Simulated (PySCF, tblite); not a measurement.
**C2H9PSSi2: geometry, infrared bands and NMR shifts**

What infrared bands and NMR shifts should C2H9PSSi2 (`C=C[Si@H](P)S[SiH3]`) show?

The runs use tblite 0.8.0 and PySCF 2.14.0, with density-fitted response routines of our own; the level of theory stands in each step. All values are computed, except where a source is named. Atoms count from 0, in the outputs and in this text.

### 1 The molecule as given

15 atoms, charge 0, multiplicity 1; geometry from: force field or distance geometry start.

Bonds of the start (Å): C0–C1 1.32, C1–Si2 1.86, Si2–P3 2.21, Si2–S4 2.13, S4–Si5 2.13, C0–H6 1.10, C0–H7 1.08, C1–H8 1.09, Si2–H9 1.46, P3–H10 1.43, P3–H11 1.44, Si5–H12 1.48, Si5–H13 1.48, Si5–H14 1.47.

### 2 Relaxing the molecule with GFN2-xTB

The job: settings as JSON, then the geometry in Å.

```
{"job": {"kind": "relax", "xc": "GFN2-xTB", "basis": "xTB"}, "charge": 0, "multiplicity": 1}
C     -2.994200    -0.369700    -0.237600
C     -1.857300    -0.925900    -0.598400
Si    -0.304200    -0.051300    -0.052900
P     -0.660500     2.089100    -0.463700
S      1.298000    -0.761400    -1.260900
Si     3.163300    -0.731100    -0.239500
H     -3.933300    -0.857200    -0.537600
H     -3.087500     0.547400     0.325500
H     -1.821200    -1.857300    -1.153900
H     -0.144100    -0.358900     1.360400
H      0.263100     2.569900    -1.438500
H     -0.668800     2.796200     0.787000
H      3.083600     0.294000     0.824300
H      4.217500    -0.324600    -1.187900
H      3.441000    -2.051300     0.346100
```

Command:

```console
OMP_NUM_THREADS=1 python probes_run.py task.json out
```

The driver reads the jobs from task.json and runs them one after another.

Standard output:

```text
step      E/eV     max force
  0    -491.64413    1.591
  1    -491.77945    1.479
  2    -492.05991    1.804
  3    -492.19958    1.343
  4    -492.26902    0.596
  5    -492.29801    0.445
  6    -492.31375    0.435
  7    -492.32748    0.352
  8    -492.33780    0.233
  9    -492.34352    0.195
 10    -492.34867    0.198
 11    -492.35535    0.322
 12    -492.36500    0.401
 13    -492.37488    0.301
 14    -492.38101    0.153
 15    -492.38389    0.173
 16    -492.38584    0.132
 17    -492.38787    0.119
 18    -492.39007    0.135
 19    -492.39257    0.155
 20    -492.39533    0.191
 21    -492.39810    0.178
 22    -492.40021    0.106
 23    -492.40144    0.089
 24    -492.40260    0.121
 25    -492.40467    0.169
 26    -492.40778    0.189
 27    -492.41111    0.118
 28    -492.41332    0.094
 29    -492.41448    0.086
 30    -492.41531    0.112
 31    -492.41634    0.099
 32    -492.41747    0.082
 33    -492.41841    0.077
 34    -492.41908    0.064
 35    -492.41961    0.059
 36    -492.42005    0.051
 37    -492.42039    0.047
 38    -492.42066    0.047
 39    -492.42090    0.043
 40    -492.42117    0.042
 41    -492.42145    0.035
 42    -492.42169    0.039
 43    -492.42185    0.031
 44    -492.42197    0.033
 45    -492.42212    0.041
 46    -492.42234    0.051
 47    -492.42265    0.067
 48    -492.42303    0.068
 49    -492.42347    0.053
 50    -492.42403    0.066
 51    -492.42477    0.071
 52    -492.42559    0.064
 53    -492.42627    0.064
 54    -492.42681    0.071
 55    -492.42747    0.079
 56    -492.42849    0.087
 57    -492.42980    0.087
 58    -492.43097    0.073
 59    -492.43180    0.068
 60    -492.43256    0.088
 61    -492.43361    0.135
 62    -492.43520    0.144
 63    -492.43594    0.276
 64    -492.43866    0.128
 65    -492.44054    0.101
 66    -492.44287    0.122
 67    -492.44461    0.144
 68    -492.44787    0.134
 69    -492.45035    0.172
 70    -492.45183    0.112
 71    -492.45390    0.103
 72    -492.45506    0.159
 73    -492.45769    0.133
 74    -492.45876    0.091
 75    -492.45984    0.084
 76    -492.46068    0.089
 77    -492.46253    0.136
 78    -492.46475    0.147
 79    -492.46692    0.114
 80    -492.46822    0.084
 81    -492.46842    0.072
 82    -492.46912    0.052
 83    -492.46940    0.041
 84    -492.47033    0.055
 85    -492.47108    0.072
 86    -492.47224    0.075
 87    -492.47327    0.094
 88    -492.47428    0.110
 89    -492.47542    0.124
 90    -492.47695    0.123
 91    -492.47595    0.245
 92    -492.47966    0.123
 93    -492.48064    0.080
 94    -492.48256    0.085
 95    -492.48342    0.088
 96    -492.48581    0.137
 97    -492.48766    0.140
 98    -492.49006    0.137
 99    -492.49222    0.108
100    -492.47982    0.441
101    -492.49391    0.108
102    -492.49446    0.058
103    -492.49528    0.063
104    -492.49590    0.080
105    -492.49684    0.082
106    -492.49834    0.107
107    -492.49949    0.101
108    -492.50089    0.090
109    -492.50197    0.051
110    -492.50256    0.043
111    -492.50296    0.057
112    -492.50338    0.082
113    -492.50375    0.114
114    -492.50466    0.054
115    -492.50594    0.059
116    -492.50725    0.098
117    -492.50815    0.112
118    -492.50970    0.106
119    -492.51009    0.240
120    -492.50918    0.188
121    -492.51182    0.070
122    -492.51227    0.067
123    -492.51291    0.047
124    -492.51330    0.049
125    -492.51421    0.083
126    -492.51475    0.100
127    -492.51575    0.093
128    -492.51651    0.066
129    -492.51720    0.055
130    -492.51775    0.047
131    -492.51836    0.063
132    -492.51897    0.073
133    -492.51946    0.062
134    -492.51981    0.049
135    -492.52007    0.040
136    -492.52030    0.041
137    -492.52051    0.037
138    -492.52072    0.047
139    -492.52102    0.055
140    -492.52145    0.062
141    -492.52202    0.073
142    -492.52254    0.053
143    -492.52281    0.027
144    -492.52290    0.013
145    -492.52293    0.012
146    -492.52296    0.012
147    -492.52300    0.017
148    -492.52305    0.022
149    -492.52313    0.024
150    -492.52326    0.026
151    -492.52342    0.030
152    -492.52357    0.024
153    -492.52367    0.023
154    -492.52374    0.024
155    -492.52383    0.028
156    -492.52395    0.032
157    -492.52414    0.045
158    -492.52438    0.032
159    -492.52463    0.035
160    -492.52484    0.026
161    -492.52493    0.028
162    -492.52501    0.021
163    -492.52508    0.020
164    -492.52521    0.021
165    -492.52536    0.028
166    -492.52556    0.028
167    -492.52580    0.030
168    -492.52610    0.040
169    -492.52645    0.052
170    -492.52678    0.048
171    -492.52700    0.043
172    -492.52734    0.034
173    -492.52762    0.040
174    -492.52783    0.033
175    -492.52824    0.047
176    -492.52855    0.032
177    -492.52864    0.040
178    -492.52876    0.017
179    -492.52881    0.016
180    -492.52891    0.020
181    -492.52894    0.015
182    -492.52896    0.008
```

Relaxation path: (not every step is listed)

```
step  energy from step 0 (eV)  largest force (eV/Å)
   0                   0.0000                1.5905
   1                  -0.1353                1.4786
   2                  -0.4158                1.8043
   3                  -0.5555                1.3426
   4                  -0.6249                0.5956
   5                  -0.6539                0.4452
   6                  -0.6696                0.4349
   7                  -0.6833                0.3522
   8                  -0.6937                0.2326
  24                  -0.7585                0.1213
  40                  -0.7770                0.0420
  56                  -0.7844                0.0869
  72                  -0.8109                0.1593
  88                  -0.8302                0.1100
 104                  -0.8518                0.0802
 120                  -0.8650                0.1877
 136                  -0.8762                0.0410
 152                  -0.8794                0.0244
 168                  -0.8820                0.0401
 177                  -0.8845                0.0399
 178                  -0.8846                0.0167
 179                  -0.8847                0.0163
 180                  -0.8848                0.0195
 181                  -0.8848                0.0152
 182                  -0.8848                0.0083
```

Distances of close pairs at the start and the end, largest changes first:

```
   bond  before (Å)  after (Å)  change (Å)
 P3–H11       1.437      1.382      -0.054
 P3–H10       1.426      1.384      -0.042
 Si2–P3       2.208      2.248      +0.039
 Si2–S4       2.129      2.165      +0.036
Si5–H13       1.475      1.451      -0.025
Si5–H12       1.479      1.458      -0.021
  C0–H6       1.100      1.079      -0.021
 S4–Si5       2.127      2.146      +0.019
```

The final coordinates are the input of the step that follows.

### 3 Infrared spectrum with GFN2-xTB

The job: settings as JSON, then the geometry in Å.

```
{"job": {"kind": "ir", "xc": "GFN2-xTB", "basis": "xTB"}, "charge": 0, "multiplicity": 1}
C     -2.875720    -0.165618    -0.800913
C     -1.935641    -0.981972    -0.353298
Si    -0.292498    -0.387785     0.344683
P     -0.116675     1.815540    -0.064062
S      1.227865    -1.556675    -0.659518
Si     2.960944    -0.294538    -0.755903
H     -3.808773    -0.517133    -1.213340
H     -2.746464     0.907512    -0.776728
H     -2.090902    -2.051312    -0.404023
H     -0.165287    -0.730680     1.768830
H      0.963418     2.008326     0.780215
H     -1.021250     2.152574     0.925401
H      2.605438     0.920293    -1.479539
H      3.923782    -1.127309    -1.451371
H      3.367349     0.016765     0.611999
```

Standard output:

```text
mode    cm-1     km/mol
  1      16.4      4.65
  2      58.4      1.17
  3      82.8      1.95
  4     101.8      3.43
  5     110.8      0.25
  6     141.1      1.91
  7     159.4      7.35
  8     178.4      5.08
  9     334.1      4.00
 10     407.9     16.36
 11     482.3     28.26
 12     500.2     91.01
 13     519.0     37.92
 14     529.9     53.34
 15     569.2     97.36
 16     594.2    177.13
 17     643.6    178.46
 18     678.0     11.14
 19     702.9     53.79
 20     737.3    103.25
 21     751.4    138.44
 22     766.5    414.62
 23     783.1    247.44
 24     917.7     12.29
 25     997.2     14.13
 26    1015.9     14.07
 27    1146.6     10.37
 28    1251.8      2.18
 29    1409.6      5.44
 30    1662.5     11.90
 31    2173.0    197.85
 32    2279.5    229.91
 33    2302.4    198.83
 34    2303.2     87.33
 35    2377.2    248.56
 36    2387.1     86.40
 37    3048.8      7.92
 38    3057.2     33.71
 39    3090.8     50.01
```

The strongest bands and the atoms that carry them (share of the mass-weighted mode):

```
cm⁻¹  km/mol                         atoms
 594   177.1                       H9 74 %
 644   178.5                       H9 76 %
 766   414.6  H13 36 %, H14 35 %, H12 21 %
 783   247.4            H12 47 %, H14 45 %
2173   197.8                       H9 97 %
2280   229.9                      H14 90 %
2302   198.8            H12 74 %, H10 15 %
2377   248.6                      H13 92 %
```

### 4 Chemical shifts: PBE0/pcSseg-1

The job, as its differences from that of step 3:

```diff
@@ -1,2 +1,2 @@
-{"job": {"kind": "ir", "xc": "GFN2-xTB", "basis": "xTB"}, "charge": 0, "multiplicity": 1}
+{"job": {"kind": "nmr", "xc": "PBE0", "basis": "pcSseg-1"}, "charge": 0, "multiplicity": 1}
 C     -2.875720    -0.165618    -0.800913
```

With the program's defaults for keys left out, this is: GIAO PBE0/pcSseg-1 NMR shielding, non-relativistic, gas phase.

Standard output:

```text
coarse grid: 14248 points
cycle   1  E = -1399.4246093078  dE =  3.205e-01  |g| = 3.723e-01  |ddm| = 3.526e+00
cycle   2  E = -1399.4158722584  dE =  8.737e-03  |g| = 4.160e-01  |ddm| = 9.472e-01
cycle   3  E = -1399.4642456119  dE = -4.837e-02  |g| = 3.672e-02  |ddm| = 5.537e-01
cycle   4  E = -1399.4644290171  dE = -1.834e-04  |g| = 2.594e-02  |ddm| = 6.376e-02
cycle   5  E = -1399.4645965906  dE = -1.676e-04  |g| = 6.708e-03  |ddm| = 2.613e-02
cycle   6  E = -1399.4646081607  dE = -1.157e-05  |g| = 1.931e-03  |ddm| = 8.992e-03
cycle   7  E = -1399.4646092095  dE = -1.049e-06  |g| = 3.663e-04  |ddm| = 2.953e-03
final grid: 118288 points
cycle   8  E = -1399.5010063699  dE = -2.124e-05  |g| = 6.455e-03  |ddm| = 2.620e-02
cycle   9  E = -1399.5010026211  dE =  3.749e-06  |g| = 7.298e-03  |ddm| = 1.549e-02
cycle  10  E = -1399.5010170692  dE = -1.445e-05  |g| = 4.359e-04  |ddm| = 8.807e-03
cycle  11  E = -1399.5010171160  dE = -4.685e-08  |g| = 1.878e-04  |ddm| = 7.836e-04
cycle  12  E = -1399.5010171245  dE = -8.442e-09  |g| = 6.598e-05  |ddm| = 2.074e-04
cycle  13  E = -1399.5010171256  dE = -1.141e-09  |g| = 1.678e-05  |ddm| = 8.505e-05
cycle  14  E = -1399.5010171257  dE = -7.458e-11  |g| = 2.765e-06  |ddm| = 2.333e-05
converged SCF energy = -1399.5010171257

GIAO shielding tensors (ppm)
atom      isotropic    diamagn.    paramagn.     s11        s22        s33       span
  0 C       44.965     254.245    -209.280    -77.672     45.298    167.269    244.940
  1 C       43.678     263.010    -219.332    -71.209     30.455    171.788    242.997
  2 Si     356.262     881.742    -525.479    316.276    367.131    385.380     69.103
  3 P      615.777     969.624    -353.847    571.336    606.063    669.931     98.595
  4 S      812.358    1061.227    -248.869    751.072    789.158    896.846    145.774
  5 Si     411.053     880.167    -469.114    380.385    403.228    449.545     69.160
  6 H       25.251      27.875      -2.624     22.761     24.241     28.752      5.991
  7 H       25.777      32.596      -6.819     22.549     23.576     31.205      8.656
  8 H       25.052      30.708      -5.657     22.661     24.077     28.417      5.756
  9 H       25.692      30.334      -4.642     21.644     24.185     31.246      9.603
 10 H       30.499      31.935      -1.436     24.835     28.742     37.921     13.086
 11 H       30.540      31.646      -1.106     25.087     27.259     39.274     14.187
 12 H       27.047      29.948      -2.901     22.401     27.024     31.718      9.317
 13 H       27.074      28.747      -1.673     22.946     24.604     33.673     10.728
 14 H       27.037      29.628      -2.591     23.463     24.900     32.747      9.285
```

It took 95 s on 1 thread of Intel Xeon at 2.50GHz, shared host; peak memory 0.81 GiB.

Shifts follow as δ = σ(reference) − σ, with reference shieldings (ppm) from runs at the same level and on the same kind of geometry: 1H TMS 31.72, 13C TMS 186.9, 29Si TMS 349.2, 31P H3PO4 318.4, 33S CS2 504. The references are single molecules in the gas phase. Atoms listed in one row are averaged.

```
        atoms                              environment  σ (ppm)  δ (ppm)  δ scaled to CDCl3
           C1                                alkene CH     43.7    143.2              137.9
           C0                     terminal =CH2 carbon     45.0    142.0              136.6
           H8                 hydrogen on an alkene CH    25.05     6.67               6.39
           H6       hydrogen on a terminal =CH2 carbon    25.25     6.47               6.20
           H9  hydrogen on a silicon bonded to C, P, S    25.69     6.03                  –
           H7       hydrogen on a terminal =CH2 carbon    25.78     5.94               5.71
H12, H13, H14        hydrogen on a silicon bonded to S    27.05     4.66                  –
     H10, H11    hydrogen on a phosphorus bonded to Si    30.52     1.20                  –
          Si2             silicon bonded to C, P, S, H    356.3     -7.1                  –
          Si5                 silicon bonded to S, 3 H    411.1    -61.9                  –
           P3             phosphorus bonded to Si, 2 H    615.8   -297.4                  –
           S4                    sulfur bonded to 2 Si      812     -309                  –
```

The scaled column applies a straight-line fit of computed shieldings to shifts measured in CDCl3, with any fitted terms for Cl, Br or S neighbours (root-mean-square error 0.16 ppm for H, 1.9 ppm for C).

The run also stored atomic charges by several schemes (e):

```
atoms  Mulliken    IAO  Hirshfeld  ESP fit
   C0     -0.16  -0.27      -0.08    -0.38
   C1     -0.47  -0.41      -0.14    -0.20
  Si2      0.61   0.66       0.28     0.34
   P3     -0.25  -0.11      -0.01    -0.37
   S4     -0.53  -0.44      -0.19    -0.36
  Si5      0.42   0.55       0.30     0.35
```

Mayer bond orders: C0–C1 2.00, C1–Si2 0.89, Si2–P3 0.99, Si2–S4 0.95, S4–Si5 0.95.

Orbitals, density, ELF and potential are computed afterwards from the orbital file.

Frontier orbitals at PBE0/pcSseg-1, with the share of their density that lies nearest to each atom:

```
orbital  energy (eV)                                   lies on
   HOMO        -7.17                   S4 68 %; P3 8 %; H9 8 %
   LUMO        -0.76  C0, C1 about 22 % each; Si2 11 %; S4 8 %
```

ELF in a plane through or near 5 of the atoms.

Values, 10 rows by 14 columns:
```
0.00 0.00 0.00 0.00 0.00 0.00 0.00 0.00 0.00 0.00 0.00 0.00 0.00 0.00
0.00 0.00 0.00 0.00 0.00 0.00 0.02 0.03 0.03 0.00 0.00 0.00 0.00 0.00
0.00 0.00 0.00 0.00 0.00 0.39 0.62 0.58 0.72 0.08 0.00 0.00 0.00 0.00
0.00 0.00 0.00 0.01 0.01 0.24 0.57 0.71 0.63 0.01 0.30 0.01 0.00 0.00
0.00 0.00 0.03 0.26 0.64 0.05 0.46 0.87 0.24 0.83 0.96 0.09 0.00 0.00
0.00 0.01 0.19 0.06 0.34 0.36 0.22 0.27 0.35 0.65 0.19 0.93 0.19 0.00
0.00 0.25 1.00 1.00 0.38 0.81 0.83 0.15 0.40 0.63 0.38 0.97 0.16 0.00
0.00 0.04 0.96 0.93 0.05 0.79 0.91 0.20 0.03 0.31 0.01 0.00 0.00 0.00
0.00 0.00 0.00 0.01 0.01 0.27 0.38 0.03 0.00 0.00 0.00 0.00 0.00 0.00
0.00 0.00 0.00 0.00 0.00 0.00 0.00 0.00 0.00 0.00 0.00 0.00 0.00 0.00
```
The map spans 13.0 Å across and 10.1 Å up, centred on the molecule. Atoms in the plane (x, y in Å): C0 (2.9, -0.3), P3 (0.1, 1.8), Si5 (-3.0, -0.5), H6 (3.8, -0.8), H13 (-3.9, -1.5).

log10 of the density (e/Å³) in the same plane.

Ten even steps from ' ' (-4.0) to '@' (1.7):
```
                                                        
                      ..............                    
                  ....::::::--::::::..                  
                ..::----==========--::..                
              ..::--==++++++**++++==--::..              
          ......::--==++**********==--::....            
        ..::::------==****%%@@****====------::          
      ..::----========++**##%%**++====++====--..        
    ..::--==++++++++====++******++==++****++==::..      
    ..::--++++****++++==++++++++++++**####**++--::..    
    ::--==++**%%##**++++++++++++++****####****==--..    
  ..::--++****%%##********++++++++**########**==--::    
  ..::==++####********##****++==++******++++++==::..    
  ..::==++******++****##****======++++++======--::      
    ::--====++====++******++==----======--::::..        
    ..::----------==++++++==----::------::..            
      ....::::::::----==----::..........                
                ....::::::::..                          
                      ..                                
                                                        
```
The map spans 13.0 Å across and 10.1 Å up, centred on the molecule. Atoms in the plane (x, y in Å): C0 (2.9, -0.3), P3 (0.1, 1.8), Si5 (-3.0, -0.5), H6 (3.8, -0.8), H13 (-3.9, -1.5).

On the surface of density 0.002 e/bohr³ the electrostatic potential runs from -1.00 V near S4 to 1.29 V near H13.

### 5 Summary of results

| quantity | value |
| --- | --- |
| strongest single infrared mode (GFN2-xTB) | 766 cm⁻¹, 415 km/mol |
| zero-point energy (GFN2-xTB) | 59.0 kcal/mol |
| 13C shifts against TMS (PBE0/pcSseg-1) | 143.2, 142.0 ppm |
| 1H shifts against TMS (PBE0/pcSseg-1, means over atoms taken as alike) | 6.67, 6.47, 6.03, 5.94, 4.66, 1.20 ppm |
| 29Si shifts against TMS (PBE0/pcSseg-1) | -7.1, -61.9 ppm |
| 31P shifts against H3PO4 (PBE0/pcSseg-1) | -297.4 ppm |
| 33S shifts against CS2 (PBE0/pcSseg-1) | -309 ppm |
| surface potential, least and greatest | -1.00 V and 1.29 V |

What this shows: Over 182 steps the energy fell by 0.885 eV; of the bonded pairs, P3–H11 changed most, 1.437 to 1.382 Å. No mode is imaginary among the 39: a minimum at this level. The strongest single mode, at 766 cm⁻¹, moves mainly H13 and H14. Unscaled tight-binding wavenumbers are off by several per cent, some by more. Its intensities can rank the bands wrongly. C1 (alkene CH) lies farthest downfield among carbon, at 143.2 ppm; the olefinic region. The most deshielded hydrogen is H8 (hydrogen on an alkene CH), at 6.67 ppm: attached to an sp2 carbon and in the plane of the double bond. At PBE0/pcSseg-1, counted by nearest atom on the grid, the HOMO lies on S4 68 %; P3 8 %, the LUMO on C0, C1 about 22 % each; Si2 11 %.
